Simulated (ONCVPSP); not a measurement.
**An ONCV potential for chlorine, from input to tests**

Do these settings give a usable potential? It is generated, then checked for transferability, scattering, ghosts and hardness.

Program: ONCVPSP 4.0.1.1 (patched build). Reference atom: PBEsol, scalar-relativistic, spherical and spin-unpolarised. All values are calculated.

**1. Starting point**

The settings as typed:

* element: chlorine (Cl, Z = 17)
* type: optimised norm-conserving Vanderbilt (ONCV)
* frozen core: [Ne]
* valence charge: 7
* reference configuration: 3s2 3p4.75 (charge +0.25)
* partial waves: 3s: rc 1.30 bohr, ncon 3, nbas 6, qcut 4 1/bohr, 2 projectors, debl 4 Ha; 3p: rc 1.05 bohr, ncon 3, nbas 8, qcut 7.1 1/bohr, 2 projectors, debl 2.3 Ha; d scattering state at 0.13 Ha: rc 1.05 bohr, ncon 4, nbas 8, qcut 9.2 1/bohr, 2 projectors, debl 2.9 Ha
* local potential: polynomial inside 0.70 bohr (lpopt 5, dvloc0 2 Ha)
* core correction: Teter function, fcfact 2.5, rcfact 1.7

The nodes and maxima of the atom's own shells, from an earlier all-electron run, set the scale for the radii.

All-electron outer shells of the reference configuration (PBEsol, scalar-relativistic, ld1.x):

```csv
shell,level (eV),outermost node (bohr),outermost maximum (bohr)
2s,-255.16,0.12,0.36
2p,-194.40,–,0.30
3s,-23.31,0.56,1.27
3p,-11.11,0.53,1.43
```

**2. The generation run**

Cl.dat reads:

```
# ATOM AND REFERENCE CONFIGURATION
# atsym  z   nc   nv     iexc    psfile
  Cl 17.00    3    2  -116133      upf
#
#   n    l    f
    1    0    2.00
    2    0    2.00
    2    1    6.00
    3    0    2.00
    3    1    4.75
#
# PSEUDOPOTENTIAL AND OPTIMIZATION
# lmax
    2
#
#   l,   rc,      ep,       ncon, nbas, qcut
    0    1.30    0.00    3    6    4.00
    1    1.05    0.00    3    8    7.10
    2    1.05    0.13    4    8    9.20
#
# LOCAL POTENTIAL
# lloc, lpopt,  rc(5),   dvloc0
    4    5    0.70    2.00
#
# VANDERBILT-KLEINMAN-BYLANDER PROJECTORs
# l, nproj, debl
    0    2    4.00
    1    2    2.30
    2    2    2.90
#
# MODEL CORE CHARGE
# icmod, fcfact, rcfact
    3    2.50    1.70
#
# LOG DERIVATIVE ANALYSIS
# epsh1, epsh2, depsh
   -2.00    5.00    0.02
#
# OUTPUT GRID
# rlmax, drl
    6.00    0.01
#
# TEST CONFIGURATIONS
# ncnf
    4
# nvcnf
#   n    l    f
    2
    3    0    2.00
    3    1    5.00
#
    2
    3    0    2.00
    3    1    4.00
#
    2
    3    0    2.00
    3    1    3.00
#
    2
    3    0    1.00
    3    1    5.00
#
```

The run is started by

```console
$ oncvpsp.x < Cl.dat > Cl.out
```

What the program wrote to Cl.out (without the consistency checks and plot data):

```text
ONCVPSP  (Optimized Norm-Conservinng Vanderbilt PSeudopotential)
scalar-relativistic version 4.0.1.1, modified

#   n    l    f        energy (Ha)
    1    0    2.00    -1.0105472E+02
    2    0    2.00    -9.3770029E+00
    2    1    6.00    -7.1439066E+00
    3    0    2.00    -8.5661552E-01
    3    1    4.75    -4.0834124E-01

Reference configufation results
  iterations    23
  all-electron total energy (Ha)   -4.60650534D+02

Begin loop to  construct optimized pseudo wave functions
and semi-local pseudopoentials for all angular momenta

   Wellstate for l =  0  n =  5
     eigenvalue =   3.1434
     asymptotic potential =   3.6434
     half-point radius =  2.7926

Calculating optimized projector #   1

 for l=   0

    Fraction of norm inside rc  0.389596
    Optimizing pswf for qcut=   4.01 a_B^-1,  ecut=   8.02 Ha
    Residual kinetic energy error=  1.98D-02 Ha

    Energy error per electron        Cutoff
         Ha          eV             Ha
         0.01000     0.27211       10.30
         0.00100     0.02721       47.49
         0.00010     0.00272       80.31

Calculating optimized projector #   2

 for l=   0

    Fraction of norm inside rc  0.079408
    Optimizing pswf for qcut=   4.01 a_B^-1,  ecut=   8.02 Ha
    Residual kinetic energy error=  7.89D-02 Ha

    Energy error per electron        Cutoff
         Ha          eV             Ha
         0.01000     0.27211       12.36
         0.00100     0.02721       37.55
         0.00010     0.00272       60.15
         0.00001     0.00027      119.88

   Wellstate for l =  1  n =  4
     eigenvalue =   1.8917
     asymptotic potential =   2.3917
     half-point radius =  2.2907

Calculating optimized projector #   1

 for l=   1

    Fraction of norm inside rc  0.136917
    Optimizing pswf for qcut=   7.11 a_B^-1,  ecut=  25.31 Ha
    Residual kinetic energy error=  4.33D-04 Ha

    Energy error per electron        Cutoff
         Ha          eV             Ha
         0.01000     0.27211        5.37
         0.00100     0.02721        9.21
         0.00010     0.00272      185.94
         0.00001     0.00027      341.44

Calculating optimized projector #   2

 for l=   1

    Fraction of norm inside rc  0.116257
    Optimizing pswf for qcut=   7.11 a_B^-1,  ecut=  25.31 Ha
    Residual kinetic energy error=  1.51D-02 Ha

    Energy error per electron        Cutoff
         Ha          eV             Ha
         0.01000     0.27211       33.32
         0.00100     0.02721      239.33
         0.00010     0.00272      367.06

   Wellstate for l =  2  n =  3
     eigenvalue =   0.1300
     asymptotic potential =   0.6300
     half-point radius =  7.2294

   Wellstate for l =  2  n =  5
     eigenvalue =   3.0300
     asymptotic potential =   3.5300
     half-point radius =  3.1754

Calculating optimized projector #   1

 for l=   2

    Fraction of norm inside rc  0.039044
    Optimizing pswf for qcut=   9.18 a_B^-1,  ecut=  42.15 Ha
    Residual kinetic energy error=  1.88D-04 Ha

    Energy error per electron        Cutoff
         Ha          eV             Ha
         0.01000     0.27211       19.41
         0.00100     0.02721       33.22
         0.00010     0.00272       49.41
         0.00001     0.00027      192.14

Calculating optimized projector #   2

 for l=   2

    Fraction of norm inside rc  0.097826
    Optimizing pswf for qcut=   9.18 a_B^-1,  ecut=  42.15 Ha
    Residual kinetic energy error=  2.26D-03 Ha

    Energy error per electron        Cutoff
         Ha          eV             Ha
         0.01000     0.27211       34.07
         0.00100     0.02721       46.51
         0.00010     0.00272       87.35
         0.00001     0.00027      189.91

Construct Vanderbilt / Kleinmman-Bylander projectors

B matrix Hermiticity error, ll=   0
   1   2   -2.8989E-04

  Orthonormal projector coefficients  1.4128E+01  2.4123E+00

B matrix Hermiticity error, ll=   1
   1   2    1.4082E-04

  Orthonormal projector coefficients  8.2265E+01  4.5795E+00

B matrix Hermiticity error, ll=   2
   1   2   -5.7278E-05

  Orthonormal projector coefficients -1.0282E+01 -2.5852E+00

Model core correction analysis
  based on d2Exc/dn_idn_j

d2excae - all-electron derivatives

   -3.570526D-02   -3.006804D-02
   -3.006894D-02   -2.800811D-02

d2excps - pseudofunction derivatives with no core correction

   -3.836484D-02   -3.185524D-02
   -3.185641D-02   -2.945149D-02

rms 2nd derivative error    1.971408E-03

rmatch, rhocmatch    0.8296    2.9748

Teter function model core charge with specified parameters

d2excps - pseudofunction derivatives with core correction

   -3.265884D-02   -2.829535D-02
   -2.829569D-02   -2.696773D-02

rms 2nd derivative error    2.040213E-03

Pseudoatom total energy  -14.943886

Diagnostic tests using Vanderbilt-Kleinman-Bylander pseudopotentials
  1 or more projectors used as specified by nproj input data

   l    rcore       rmatch      e in        delta e   norm test  slope test

   0   1.3070993   1.3467857  -0.8566155   0.0000993   1.0000719   1.0011934
   0   1.3070993   1.3467857   3.1433845   0.0000167   1.0005041   1.0005041

   1   1.0538560   1.0858534  -0.4083412  -0.0001184   0.9997532   1.0003095
   1   1.0538560   1.0858534   1.8916588   0.0023211   0.9996609   0.9996609

   2   1.0538560   1.0858534   0.1300000   0.0000380   1.0001056   1.0001056
   2   1.0538560   1.0858534   3.0300000   0.0000330   1.0002448   1.0002448

 Testing for bound ghosts
   n   l    E NL Schr. Eq   E Basis Diag.   E Cutoff

   1   0       -0.856516       -0.849177     73.18

   2   1       -0.408460       -0.313092    269.90

 Testing for highly-localized positive-energy ghosts
       l    <radius>/rc     E Basis Diag.   E Cutoff

       0        0.912332        5.598716     73.18  WARNING - GHOST(+)

       1        0.974764      270.145934    269.90  WARNING - GHOST(+)

Test configuration 0

   n   l     f        eae           eps        diff
   1   0  2.0000 -101.05472275
   2   0  2.0000   -9.37700286
   2   1  6.0000   -7.14390657
   3   0  2.0000   -0.85661552   -0.85651626    9.93D-05
   3   1  4.7500   -0.40834124   -0.40845960   -1.18D-04

    Total energies and differences
      AE_ref= -4.60650534D+02  AE_tst= -4.60650534D+02  dif=  0.00D+00
      PS_ref= -1.49438856D+01  PS_tst= -1.49438856D+01  dif=  0.00D+00
      PSP excitation error=  0.00D+00

Test configuration 1

   n   l     f        eae           eps        diff
   1   0  2.0000 -100.94387123
   2   0  2.0000   -9.26784896
   2   1  6.0000   -7.03455371
   3   0  2.0000   -0.75771173   -0.75759844    1.13D-04
   3   1  5.0000   -0.31463270   -0.31476054   -1.28D-04

    Total energies and differences
      AE_ref= -4.60650534D+02  AE_tst= -4.60740811D+02  dif= -9.03D-02
      PS_ref= -1.49438856D+01  PS_tst= -1.50342019D+01  dif= -9.03D-02
      PSP excitation error=  3.95D-05

Test configuration 2

   n   l     f        eae           eps        diff
   1   0  2.0000 -101.42459736
   2   0  2.0000   -9.73857525
   2   1  6.0000   -7.50641650
   3   0  2.0000   -1.17629622   -1.17623735    5.89D-05
   3   1  4.0000   -0.71222314   -0.71223657   -1.34D-05

    Total energies and differences
      AE_ref= -4.60650534D+02  AE_tst= -4.60232365D+02  dif=  4.18D-01
      PS_ref= -1.49438856D+01  PS_tst= -1.45256239D+01  dif=  4.18D-01
      PSP excitation error= -9.27D-05

Test configuration 3

   n   l     f        eae           eps        diff
   1   0  2.0000 -101.99702832
   2   0  2.0000  -10.29145545
   2   1  6.0000   -8.06143662
   3   0  2.0000   -1.64725619   -1.64729059   -3.44D-05
   3   1  3.0000   -1.16248711   -1.16215292    3.34D-04

    Total energies and differences
      AE_ref= -4.60650534D+02  AE_tst= -4.59299011D+02  dif=  1.35D+00
      PS_ref= -1.49438856D+01  PS_tst= -1.35923381D+01  dif=  1.35D+00
      PSP excitation error= -2.45D-05

Test configuration 4

   n   l     f        eae           eps        diff
   1   0  2.0000 -101.47233771
   2   0  2.0000   -9.78658353
   2   1  6.0000   -7.55361550
   3   0  1.0000   -1.19980923   -1.20048295   -6.74D-04
   3   1  5.0000   -0.73274168   -0.73306276   -3.21D-04

    Total energies and differences
      AE_ref= -4.60650534D+02  AE_tst= -4.59766787D+02  dif=  8.84D-01
      PS_ref= -1.49438856D+01  PS_tst= -1.40598981D+01  dif=  8.84D-01
      PSP excitation error= -2.40D-04
```

It took 5.3 s on 1 thread of Neoverse-N1, shared host.

All-electron and pseudo partial waves u(r) = r·R(r), from the program's wave files:

| r (bohr) | 3p AE | 3p PS | 3s AE | 3s PS |
| --- | --- | --- | --- | --- |
| 0.065 | -0.1111 | 0.0047 | 0.2120 | 0.0341 |
| 0.130 | -0.2619 | 0.0181 | -0.0408 | 0.0700 |
| 0.195 | -0.3502 | 0.0394 | -0.2885 | 0.1091 |
| 0.260 | -0.3649 | 0.0684 | -0.4191 | 0.1518 |
| 0.325 | -0.3211 | 0.1050 | -0.4332 | 0.1979 |
| 0.390 | -0.2381 | 0.1486 | -0.3619 | 0.2464 |
| 0.455 | -0.1325 | 0.1978 | -0.2373 | 0.2961 |
| 0.520 | -0.0168 | 0.2504 | -0.0859 | 0.3461 |
| 0.585 | 0.1002 | 0.3054 | 0.0737 | 0.3964 |
| 0.650 | 0.2124 | 0.3626 | 0.2285 | 0.4475 |
| 0.715 | 0.3164 | 0.4212 | 0.3708 | 0.5004 |
| 0.780 | 0.4100 | 0.4784 | 0.4964 | 0.5562 |
| 0.845 | 0.4926 | 0.5318 | 0.6036 | 0.6150 |
| 0.910 | 0.5637 | 0.5806 | 0.6919 | 0.6758 |
| 0.975 | 0.6236 | 0.6273 | 0.7621 | 0.7359 |
| 1.040 | 0.6725 | 0.6728 | 0.8150 | 0.7912 |
| 1.105 | 0.7114 | 0.7116 | 0.8524 | 0.8371 |
| 1.170 | 0.7411 | 0.7412 | 0.8762 | 0.8696 |
| 1.235 | 0.7624 | 0.7625 | 0.8879 | 0.8866 |
| 1.300 | 0.7763 | 0.7765 | 0.8895 | 0.8894 |
| 1.365 | 0.7838 | 0.7839 | 0.8826 | 0.8825 |
| 1.430 | 0.7856 | 0.7857 | 0.8687 | 0.8686 |
| 1.495 | 0.7826 | 0.7827 | 0.8491 | 0.8490 |
| 1.560 | 0.7755 | 0.7756 | 0.8251 | 0.8251 |
| 1.625 | 0.7650 | 0.7651 | 0.7977 | 0.7977 |
| 1.690 | 0.7517 | 0.7517 | 0.7679 | 0.7678 |

Densities times 4π (e/bohr³); a dash where the program caps the true core:

| r (bohr) | pseudo valence | true core | model core |
| --- | --- | --- | --- |
| 0.065 | 0.5745 | – | 7.387 |
| 0.195 | 0.8198 | – | 7 |
| 0.325 | 1.237 | – | 6.282 |
| 0.455 | 1.744 | – | 5.334 |
| 0.585 | 2.213 | – | 4.276 |
| 0.715 | 2.628 | 8.028 | 3.229 |
| 0.845 | 2.941 | 2.602 | 2.288 |
| 0.975 | 3.106 | 0.8403 | 1.514 |
| 1.105 | 3.118 | 0.2716 | 0.9293 |
| 1.235 | 2.842 | 0.08781 | 0.5242 |
| 1.365 | 2.403 | 0.02848 | 0.2681 |
| 1.495 | 1.947 | 0.009298 | 0.1219 |
| 1.625 | 1.535 | 0.003049 | 0.0476 |

**3. Transferability, from the output's test configurations**

Energies count from the reference configuration 3s2 3p4.75; the error is all-electron less pseudo.

```csv
valence configuration,charge,ΔE all-electron (eV),error AE − PS (meV)
3s2 3p5,0,-2.457,+1.1
3s2 3p4,+1,11.379,-2.5
3s2 3p3,+2,36.777,-0.7
3s1 3p5,+1,24.048,-6.5
```

**4. Does it scatter like the atom?**

Taken from the files of the generation run. The phase is arctan(r·R′/R) of the radial function R, unwrapped, with energies in Ha. A pole is an energy at which the radial function vanishes at the test radius. The pseudo phase is shifted by a multiple of π to meet the all-electron one at the reference energy. Levels narrower than the energy grid can be missing from the poles. The last column is the largest difference on the grid between −0.5 and +0.5 Ha.

```tsv
channel	radius (bohr)	reference (Ha)	poles AE	poles PS	window around the reference with phases within 0.05 rad (Ha)	largest difference near zero (rad)
s	1.32	-0.86	3.09	3.09	the whole range	0.000
p	1.07	-0.41	none	none	the whole range	0.001
d	1.07	0.13	none	none	the whole range	0.000
```

Phases (rad) along the scan:

| E (Ha) | p AE | p PS | s AE | s PS |
| --- | --- | --- | --- | --- |
| -1.98 | 0.711 | 0.704 | 0.124 | 0.121 |
| -1.62 | 0.587 | 0.582 | -0.227 | -0.228 |
| -1.26 | 0.432 | 0.430 | -0.561 | -0.561 |
| -0.90 | 0.245 | 0.244 | -0.822 | -0.822 |
| -0.54 | 0.029 | 0.029 | -1.009 | -1.009 |
| -0.18 | -0.201 | -0.201 | -1.142 | -1.143 |
| 0.18 | -0.422 | -0.422 | -1.240 | -1.240 |
| 0.54 | -0.618 | -0.618 | -1.313 | -1.314 |
| 0.90 | -0.781 | -0.781 | -1.371 | -1.371 |
| 1.26 | -0.912 | -0.912 | -1.417 | -1.418 |
| 1.62 | -1.017 | -1.017 | -1.456 | -1.456 |
| 1.98 | -1.102 | -1.102 | -1.489 | -1.490 |
| 2.34 | -1.171 | -1.171 | -1.518 | -1.519 |
| 2.70 | -1.228 | -1.228 | -1.545 | -1.545 |
| 3.06 | -1.276 | -1.277 | -1.569 | -1.569 |
| 3.42 | -1.317 | -1.319 | -1.592 | -1.592 |
| 3.78 | -1.352 | -1.355 | -1.614 | -1.614 |
| 4.14 | -1.383 | -1.388 | -1.636 | -1.637 |
| 4.50 | -1.410 | -1.418 | -1.658 | -1.662 |
| 4.86 | -1.434 | -1.446 | -1.681 | -1.694 |

**5. Convergence and ghost test**

Read off the output, the cutoffs (Ha) at which the residual kinetic energy of the hardest occupied pseudo-wave falls to 1 and 0.1 mHa per electron: 47 Ha and 186 Ha.

The program's own ghost test: no bound ghost flagged; GHOST(+) flagged for s at 152.3 eV, p at 7351.0 eV.

Cutoff (Ha) at which the first wave of each channel reaches a given error (Ha per electron):

| error | s | p | d |
| --- | --- | --- | --- |
| 1.0e-02 | 10.3 | 5.4 | 19.4 |
| 3.2e-03 | 34.1 | 6.7 | 26.6 |
| 1.0e-03 | 47.5 | 9.2 | 33.2 |
| 3.2e-04 | 55.1 | 50.0 | 39.2 |
| 1.0e-04 | 80.3 | 185.9 | 49.4 |

**6. Summary of results**

| quantity | value |
| --- | --- |
| cutoffs for 1 and 0.1 mHa per electron, occupied waves | 47 Ha and 186 Ha |
| bound ghosts | none found |
| GHOST(+) flags | s at 152 eV (1 near or above the test basis's cutoff) |
| largest test error (AE − PS) | -6.5 meV, for 3s1 3p5 |
| largest phase difference near zero energy, channels read | 0.001 rad |
| rms error of d²Exc/dn², without and with the model core | 1.97 and 2.04 mHa |

**Reading.** The worst unpolarised test, 3s1 3p5, is off by 6.5 meV on 24.0 eV; by total energies transferability rates as good. By its cutoff, 47 Ha for the looser tolerance, it is hard. The tighter tolerance needs 186 Ha, and converged work needs a cutoff nearer that. At the looser tolerance the 3s wave is the slowest; 3p needs 9 Ha. The program's ghost test flags no bound state. Near zero energy the phases of the channels with partial waves agree within 0.001 rad. The program also flags highly localised states, GHOST(+) (s). These are tests on the free atom; a crystal test is still owed.
